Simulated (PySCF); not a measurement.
# C₃H₉BO: runs on many settings, part 2 of 2

PySCF 2.14.0. Atoms count from 0. Earlier steps stand in the parts before.

## (5) Spin-spin couplings: B3LYP/6-31G

What the job is given:

```
{"job": {"kind": "j", "xc": "B3LYP", "basis": "6-31G", "scf": {"guess": "sap"}}, "charge": 0, "multiplicity": 1}
B     -2.599120    -0.442256     0.746505
O     -1.565238     0.336873     1.004858
C     -0.427228     0.464781     0.184072
C      0.807088    -0.085706     0.899335
C      2.065519     0.091894     0.060284
H     -3.451299    -0.435884     1.550887
H     -2.668523    -1.098153    -0.235154
H     -0.290796     1.533425    -0.022491
H     -0.576114    -0.062163    -0.767836
H      0.917556     0.432787     1.853462
H      0.644518    -1.144841     1.111110
H      1.972565    -0.433453    -0.887822
H      2.241163     1.144961    -0.148408
H      2.929232    -0.302739     0.589207
```

Method: B3LYP/6-31G indirect spin-spin coupling, non-relativistic, gas phase.

The program printed:

```text
final grid: 104392 points
cycle   1  E = -211.5828899403  dE =  6.022e+00  |g| = 4.525e+00  |ddm| = 2.071e+01
cycle   2  E = -199.6132285942  dE =  1.197e+01  |g| = 6.276e+00  |ddm| = 2.155e+01
cycle   3  E = -219.4828871430  dE = -1.987e+01  |g| = 1.158e+00  |ddm| = 7.079e+00
cycle   4  E = -219.4189634391  dE =  6.392e-02  |g| = 1.342e+00  |ddm| = 2.109e+00
cycle   5  E = -219.7692162525  dE = -3.503e-01  |g| = 1.923e-01  |ddm| = 1.329e+00
cycle   6  E = -219.7768725642  dE = -7.656e-03  |g| = 8.450e-02  |ddm| = 2.150e-01
cycle   7  E = -219.7788958591  dE = -2.023e-03  |g| = 2.959e-02  |ddm| = 9.345e-02
cycle   8  E = -219.7791296719  dE = -2.338e-04  |g| = 1.088e-02  |ddm| = 4.340e-02
cycle   9  E = -219.7791621854  dE = -3.251e-05  |g| = 1.197e-03  |ddm| = 1.163e-02
cycle  10  E = -219.7791626515  dE = -4.661e-07  |g| = 1.723e-04  |ddm| = 2.351e-03
cycle  11  E = -219.7791626583  dE = -6.780e-09  |g| = 8.131e-05  |ddm| = 2.839e-04
cycle  12  E = -219.7791626600  dE = -1.666e-09  |g| = 1.067e-05  |ddm| = 7.447e-05
cycle  13  E = -219.7791626600  dE = -3.445e-11  |g| = 1.633e-06  |ddm| = 1.804e-05
converged SCF energy = -219.7791626600

Indirect spin-spin couplings (Hz)
  i      j    bonds     total        FC       PSO       DSO        SD
  0 B    1 O    1    -11.216   -17.329     6.572    -0.113    -0.346
  0 B    2 C    2     -2.127    -1.688    -0.321    -0.129     0.012
  0 B    3 C    3      1.326     1.383     0.028    -0.086     0.001
  0 B    5 H    1    160.669   160.453    -0.946     0.826     0.335
  0 B    6 H    1    151.444   151.356    -1.079     0.859     0.308
  0 B    7 H    3      4.420     5.044     0.085    -0.714     0.005
  0 B    8 H    3      4.332     4.689    -0.306    -0.013    -0.039
  0 B    9 H    4     -0.534    -0.220     0.111    -0.426     0.001
  0 B   10 H    4     -0.237    -0.180    -0.037    -0.055     0.036
  0 B   11 H    5     -0.183    -0.025     0.056    -0.206    -0.008
  0 B   12 H    5     -0.183     0.029     0.116    -0.335     0.007
  1 O    2 C    1     14.147    14.960    -0.671    -0.142         -
  1 O    3 C    2     -3.834    -4.033     0.210    -0.011         -
  1 O    4 C    3     -3.427    -3.585     0.122     0.036         -
  1 O    5 H    2    -15.584   -16.923     1.234     0.104         -
  1 O    6 H    2      3.421     1.815     1.456     0.151         -
  1 O    7 H    2     -6.119    -5.749    -0.429     0.059         -
  1 O    8 H    2     -0.760    -0.683    -0.179     0.102         -
  1 O    9 H    3     -1.495    -1.364    -0.083    -0.048         -
  1 O   10 H    3     -1.213    -1.092    -0.093    -0.027         -
  1 O   11 H    4      0.516     0.392    -0.002     0.126         -
  1 O   12 H    4      0.360     0.254    -0.010     0.116         -
  1 O   13 H    4     -0.907    -1.007    -0.055     0.155         -
  2 C    3 C    1     49.157    49.506    -0.576     0.227         -
  2 C    4 C    2      1.469     1.509    -0.056     0.016         -
  2 C    5 H    3     10.498    10.947     0.047    -0.497         -
  2 C    6 H    3      8.208     8.332    -0.114    -0.010         -
  2 C    7 H    1    163.685   162.404     0.219     1.062         -
  2 C    8 H    1    159.492   158.170     0.240     1.081         -
  2 C    9 H    2     -5.821    -5.796     0.031    -0.056         -
  2 C   10 H    2     -5.483    -5.433     0.001    -0.051         -
  2 C   11 H    3      2.768     2.643     0.051     0.073         -
  2 C   12 H    3      3.057     2.945     0.039     0.074         -
  2 C   13 H    3     13.830    14.015     0.208    -0.393         -
  3 C    4 C    1     44.253    44.132    -0.053     0.174         -
  3 C    5 H    4     -0.761    -0.607     0.081    -0.235         -
  3 C    6 H    4     -0.372    -0.276     0.033    -0.128         -
  3 C    7 H    2     -3.159    -3.142     0.084    -0.101         -
  3 C    8 H    2     -2.278    -2.231     0.045    -0.093         -
  3 C    9 H    1    153.970   152.131     0.880     0.959         -
  3 C   10 H    1    151.998   150.103     0.925     0.970         -
  3 C   11 H    2     -4.619    -4.627     0.184    -0.176         -
  3 C   12 H    2     -4.502    -4.517     0.191    -0.176         -
  3 C   13 H    2     -3.704    -3.714     0.196    -0.186         -
  4 C    5 H    5      0.186     0.312     0.094    -0.221         -
  4 C    7 H    3      1.533     1.474     0.045     0.014         -
  4 C    8 H    3      1.245     1.193     0.034     0.017         -
  4 C    9 H    2     -4.479    -4.470     0.200    -0.209         -
  4 C   10 H    2     -4.309    -4.304     0.201    -0.206         -
  4 C   11 H    1    142.955   141.089     1.153     0.713         -
  4 C   12 H    1    143.239   141.377     1.149     0.713         -
  4 C   13 H    1    145.403   143.565     1.156     0.682         -
  5 H    6 H    2     11.538    12.845     0.634    -1.942         -
  5 H    7 H    4     -2.167    -1.023     0.448    -1.592         -
  5 H    8 H    4     -1.745    -0.645     0.387    -1.487         -
  5 H    9 H    5     -0.503     0.028     0.187    -0.719         -
  5 H   10 H    5     -0.196     0.208     0.123    -0.527         -
  5 H   11 H    6     -0.456     0.021     0.279    -0.756         -
  5 H   12 H    6     -0.514     0.005     0.311    -0.830         -
  5 H   13 H    6     -0.348     0.134     0.305    -0.787         -
  6 H    7 H    4     -1.808    -0.884     0.378    -1.302         -
  6 H    8 H    4      0.366    -0.410    -0.733     1.510         -
  6 H    9 H    5     -0.676     0.077     0.400    -1.153         -
  6 H   12 H    6     -0.397     0.016     0.279    -0.693         -
  6 H   13 H    6     -0.424    -0.004     0.293    -0.714         -
  7 H    8 H    2    -14.424   -13.410     0.822    -1.835         -
  7 H    9 H    3      4.479     4.634     0.128    -0.283         -
  7 H   10 H    3     10.810    12.526     1.050    -2.766         -
  7 H   11 H    4     -0.509    -0.205     0.190    -0.494         -
  7 H   12 H    4      0.528    -0.226    -0.574     1.329         -
  7 H   13 H    4     -1.312    -0.450     0.623    -1.484         -
  8 H    9 H    3     10.536    12.254     1.027    -2.745         -
  8 H   10 H    3      4.793     4.944     0.073    -0.223         -
  8 H   11 H    4      0.544    -0.190    -0.600     1.334         -
  8 H   12 H    4     -0.505    -0.192     0.163    -0.476         -
  8 H   13 H    4     -1.325    -0.460     0.600    -1.465         -
  9 H   10 H    2    -17.343   -16.329     0.926    -1.939         -
  9 H   11 H    3     13.510    15.279     1.060    -2.829         -
  9 H   12 H    3      3.683     4.041     0.138    -0.496         -
  9 H   13 H    3      3.683     4.044     0.117    -0.478         -
 10 H   11 H    3      3.751     4.109     0.118    -0.477         -
 10 H   12 H    3     13.310    15.077     1.053    -2.821         -
 10 H   13 H    3      3.469     3.835     0.111    -0.478         -
 11 H   12 H    2    -17.579   -16.132     1.038    -2.484         -
 11 H   13 H    2    -18.504   -16.992     1.075    -2.586         -
 12 H   13 H    2    -18.565   -17.053     1.076    -2.587         -
```

It took 17 s on 1 thread, shared host.

The basis is not made for couplings: without tight functions at the nuclei these values are rough.

Couplings of 1 Hz or more, nine at most for each number of bonds, with means over like pairs (isotopes 11B, 13C, 1H, 17O):

```tsv
pair	bonds	J (Hz)	Fermi contact (Hz)	dihedral (°)
C2–H7	1	161.6	160.3	–
B0–H5	1	156.1	155.9	–
C3–H9	1	153.0	151.1	–
C4–H11	1	143.9	142.0	–
C2–C3	1	49.2	49.5	–
C3–C4	1	44.3	44.1	–
O1–C2	1	14.1	15.0	–
B0–O1	1	-11.2	-17.3	–
H11–H12	2	-18.2	-16.7	–
H9–H10	2	-17.3	-16.3	–
H7–H8	2	-14.4	-13.4	–
H5–H6	2	11.5	12.8	–
O1–H5	2	-6.1	-7.6	–
C2–H9	2	-5.7	-5.6	–
C4–H9	2	-4.4	-4.4	–
C3–H11	2	-4.3	-4.3	–
O1–C3	2	-3.8	-4.0	–
H7–H10	3	10.7	12.4	179
C2–H5	3	9.4	9.6	–
H9–H11	3	6.9	7.7	–
C2–H11	3	6.6	6.5	–
H7–H9	3	4.6	4.8	62
B0–H7	3	4.4	4.9	–
O1–C4	3	-3.4	-3.6	-178
C4–H7	3	1.4	1.3	-59
O1–H9	3	-1.4	-1.2	-56
H5–H7	4	-1.3	-0.7	–
```

Where two rows join the same classes of atoms, they are the two kinds of pair (J and J′ of an AA′XX′ pattern), each a mean over its own pairs alone.

The spin-dipole term was solved for some atoms only; pairs without it lack that part.

The response was solved for the nuclei of B, C, H alone, so couplings that need other nuclei can be missing.

Quadrupole couplings from the field gradients of the same density:

```tsv
atom	isotope	eQq/h (MHz)	η
O1	17O	-7.922	0.50
B0	11B	3.539	0.60
```

Joined with the shifts from before (PBE0/pcSseg-1, unscaled), the couplings predict the line list below for 300 MHz. Couplings to quadrupolar nuclei are left out.

1H NMR δ 5.05 (br, 2H), 4.24 (tt, J = 6.6, 1.3 Hz, 2H), 1.80 (sext, J = 6.8 Hz, 2H), 0.99 (t, J = 6.9 Hz, 3H). The letters are first-order; like nuclei with unlike couplings give more lines.

## (6) J couplings: OPBE/MINI

Same as in step 5 but for these lines:

```diff
@@ -1,2 +1,2 @@
-{"job": {"kind": "j", "xc": "B3LYP", "basis": "6-31G", "scf": {"guess": "sap"}}, "charge": 0, "multiplicity": 1}
+{"job": {"kind": "j", "xc": "OPBE", "basis": "MINI", "scf": {"aux": "def2-universal-jkfit"}}, "charge": 0, "multiplicity": 1}
 B     -2.599120    -0.442256     0.746505
```

Level: OPBE/MINI indirect spin-spin coupling, non-relativistic, gas phase.

The program printed:

```text
final grid: 104392 points
cycle   1  E = -217.8919715954  dE =  4.962e-01  |g| = 4.203e-01  |ddm| = 5.205e+00
cycle   2  E = -217.6433182896  dE =  2.487e-01  |g| = 1.040e+00  |ddm| = 1.870e+00
cycle   3  E = -217.9481225205  dE = -3.048e-01  |g| = 8.077e-02  |ddm| = 1.290e+00
cycle   4  E = -217.9502020910  dE = -2.080e-03  |g| = 2.438e-02  |ddm| = 1.701e-01
cycle   5  E = -217.9503845278  dE = -1.824e-04  |g| = 3.806e-03  |ddm| = 3.704e-02
cycle   6  E = -217.9503896392  dE = -5.111e-06  |g| = 5.494e-04  |ddm| = 6.014e-03
cycle   7  E = -217.9503897331  dE = -9.396e-08  |g| = 1.388e-04  |ddm| = 9.296e-04
cycle   8  E = -217.9503897390  dE = -5.909e-09  |g| = 2.117e-05  |ddm| = 2.352e-04
cycle   9  E = -217.9503897392  dE = -1.833e-10  |g| = 1.833e-06  |ddm| = 4.530e-05
converged SCF energy = -217.9503897392

Indirect spin-spin couplings (Hz)
  i      j    bonds     total        FC       PSO       DSO        SD
  0 B    1 O    1      3.092    -2.338     6.225    -0.122    -0.673
  0 B    2 C    2     -1.392    -1.093    -0.187    -0.129     0.017
  0 B    3 C    3      0.903     1.001    -0.024    -0.086     0.012
  0 B    5 H    1     87.571    86.986    -0.733     0.993     0.324
  0 B    6 H    1     81.350    80.836    -0.866     1.022     0.358
  0 B    7 H    3      1.973     2.762    -0.098    -0.691    -0.000
  0 B    8 H    3      0.010     0.298    -0.265    -0.008    -0.015
  0 B    9 H    4     -0.599    -0.143    -0.036    -0.419    -0.001
  0 B   10 H    4     -0.167    -0.057    -0.087    -0.060     0.038
  0 B   11 H    5     -0.224    -0.008    -0.006    -0.203    -0.006
  0 B   12 H    5     -0.300     0.006     0.018    -0.329     0.004
  0 B   13 H    5     -0.170     0.111     0.031    -0.313     0.000
  1 O    2 C    1     16.356    15.656     0.852    -0.151         -
  1 O    3 C    2     -2.031    -2.160     0.141    -0.013         -
  1 O    4 C    3     -1.573    -1.700     0.093     0.034         -
  1 O    5 H    2    -11.424   -12.957     1.462     0.072         -
  1 O    6 H    2      3.947     1.628     2.192     0.126         -
  1 O    7 H    2     -3.215    -2.874    -0.369     0.029         -
  1 O    8 H    2     -0.279    -0.732     0.375     0.079         -
  1 O    9 H    3     -0.151     0.026    -0.126    -0.051         -
  1 O   10 H    3     -0.387    -0.299    -0.056    -0.032         -
  1 O   11 H    4      0.405     0.203     0.083     0.120         -
  1 O   12 H    4      0.300     0.163     0.027     0.110         -
  1 O   13 H    4     -0.312    -0.465     0.006     0.148         -
  2 C    3 C    1     19.442    20.236    -1.028     0.234         -
  2 C    4 C    2      0.113     0.199    -0.102     0.016         -
  2 C    5 H    3      6.509     7.051    -0.068    -0.474         -
  2 C    6 H    3      3.984     4.094    -0.105    -0.004         -
  2 C    7 H    1     74.906    73.955    -0.235     1.186         -
  2 C    8 H    1     73.176    72.311    -0.333     1.199         -
  2 C    9 H    2     -4.103    -4.008    -0.070    -0.025         -
  2 C   10 H    2     -3.895    -3.795    -0.081    -0.020         -
  2 C   11 H    3      1.042     0.944     0.022     0.075         -
  2 C   12 H    3      1.082     0.986     0.021     0.075         -
  2 C   13 H    3      6.122     6.396     0.098    -0.372         -
  3 C    4 C    1     18.799    19.364    -0.745     0.179         -
  3 C    5 H    4     -0.730    -0.527     0.020    -0.223         -
  3 C    6 H    4     -0.492    -0.366    -0.003    -0.123         -
  3 C    7 H    2     -2.951    -2.808    -0.073    -0.070         -
  3 C    8 H    2     -2.563    -2.407    -0.093    -0.063         -
  3 C    9 H    1     70.347    69.227     0.067     1.053         -
  3 C   10 H    1     70.391    69.268     0.064     1.059         -
  3 C   11 H    2     -3.530    -3.366    -0.017    -0.147         -
  3 C   12 H    2     -3.518    -3.357    -0.013    -0.147         -
  3 C   13 H    2     -2.859    -2.709     0.005    -0.155         -
  4 C    7 H    3      0.523     0.527    -0.019     0.015         -
  4 C    8 H    3      0.423     0.429    -0.025     0.018         -
  4 C    9 H    2     -3.540    -3.346    -0.013    -0.181         -
  4 C   10 H    2     -3.483    -3.292    -0.013    -0.178         -
  4 C   11 H    1     68.197    67.313     0.075     0.809         -
  4 C   12 H    1     68.194    67.310     0.076     0.809         -
  4 C   13 H    1     69.536    68.659     0.102     0.775         -
  5 H    6 H    2      3.321     4.736     0.116    -1.530         -
  5 H    7 H    4     -2.305    -0.945     0.147    -1.507         -
  5 H    8 H    4     -1.501    -0.244     0.124    -1.381         -
  5 H    9 H    5     -0.574     0.058     0.050    -0.683         -
  5 H   10 H    5     -0.335     0.115     0.038    -0.487         -
  5 H   11 H    6     -0.605    -0.009     0.124    -0.720         -
  5 H   12 H    6     -0.666    -0.010     0.139    -0.795         -
  5 H   13 H    6     -0.579     0.032     0.141    -0.752         -
  6 H    7 H    4     -1.881    -0.805     0.148    -1.224         -
  6 H    8 H    4      1.431     0.359    -0.399     1.470         -
  6 H    9 H    5     -0.904     0.015     0.183    -1.102         -
  6 H   12 H    6     -0.530     0.002     0.138    -0.670         -
  6 H   13 H    6     -0.565    -0.024     0.146    -0.687         -
  7 H    8 H    2     -8.042    -6.962     0.395    -1.475         -
  7 H    9 H    3      1.687     1.842     0.050    -0.205         -
  7 H   10 H    3      4.851     6.875     0.571    -2.595         -
  7 H   11 H    4     -0.449    -0.090     0.093    -0.452         -
  7 H   12 H    4      0.855    -0.129    -0.304     1.289         -
  7 H   13 H    4     -1.410    -0.332     0.327    -1.405         -
  8 H    9 H    3      5.083     7.109     0.551    -2.578         -
  8 H   10 H    3      1.714     1.854     0.008    -0.148         -
  8 H   11 H    4      0.868    -0.107    -0.320     1.294         -
  8 H   12 H    4     -0.444    -0.087     0.079    -0.436         -
  8 H   13 H    4     -1.388    -0.314     0.313    -1.387         -
  9 H   10 H    2     -9.259    -8.192     0.552    -1.619         -
  9 H   11 H    3      5.547     7.632     0.577    -2.662         -
  9 H   12 H    3      1.243     1.602     0.061    -0.421         -
  9 H   13 H    3      1.196     1.544     0.055    -0.404         -
 10 H   11 H    3      1.288     1.640     0.051    -0.403         -
 10 H   12 H    3      5.556     7.637     0.575    -2.656         -
 10 H   13 H    3      1.118     1.470     0.053    -0.405         -
 11 H   12 H    2     -9.479    -7.983     0.655    -2.151         -
 11 H   13 H    2     -9.744    -8.172     0.677    -2.249         -
 12 H   13 H    2     -9.759    -8.187     0.678    -2.249         -
```

It took 8.6 s on 1 thread, shared host.

This basis has no tight s functions, so the Fermi-contact terms are rough.

In short: J(B0,H5) 84.5 Hz, J(C2,H7) 74.0 Hz, J(C3,H9) 70.4 Hz (means over like pairs).

## (7) Comparing the runs: spin-spin couplings

Couplings (Hz), each a mean over the pairs like the one named, with basis size and wall time:

```tsv
run	C2–H7	B0–H5	C3–H9	C4–H11	C2–C3	C3–C4	H11–H12	functions	time
B3LYP/6-31G	161.6	156.1	153.0	143.9	49.2	44.3	-18.2	63	17 s
OPBE/MINI	74.0	84.5	70.4	68.6	19.4	18.8	-9.7	34	8.6 s
```

## (8) Outcome

What follows sums up all 2 parts.

| quantity | value |
| --- | --- |
| 13C shifts against TMS (PBE0/pcSseg-1) | 81.6, 31.4, 11.4 ppm |
| 1H shifts against TMS (PBE0/pcSseg-1, means over atoms taken as alike) | 5.05, 4.24, 1.80, 0.99 ppm |
| 11B shifts against BF3·OEt2 (PBE0/pcSseg-1) | 44.4 ppm |
| 17O shifts against H2O (PBE0/pcSseg-1) | 241.1 ppm |
| surface potential, least and greatest | -1.19 V and 0.84 V |
| largest coupling of the table (B3LYP/6-31G) | 1J(C,H) C2–H7, 161.6 Hz |
| range of J(C2,H7), mean over like pairs | 74.0 to 161.6 Hz |
| property runs in this session | 5, of which 0 failed and 3 gave unsound results |

In words: Single values in the summary come from the first run of each kind that ended normally (PBE0/pcSseg-1; B3LYP/6-31G), which need not be the best level. At PBE0/pcSseg-1: The largest span, 460 ppm, is at O1, where the paramagnetic term is -298 ppm. In the run at B3LYP/6-31G, the largest coupling of the table is C2–H7 (mean over like pairs), 161.6 Hz, of which the Fermi-contact term gives 160.3 Hz. Couplings across rotatable bonds belong to this one conformer; where others are populated, the observed values are averages, and the simulated multiplets take (2 J gauche + J anti)/3 across rotating chain bonds. The coupling C2–H7, as a mean over pairs of its kind, runs from 74.0 Hz (OPBE/MINI) to 161.6 Hz (B3LYP/6-31G). Couplings from bases without tight functions are rough.
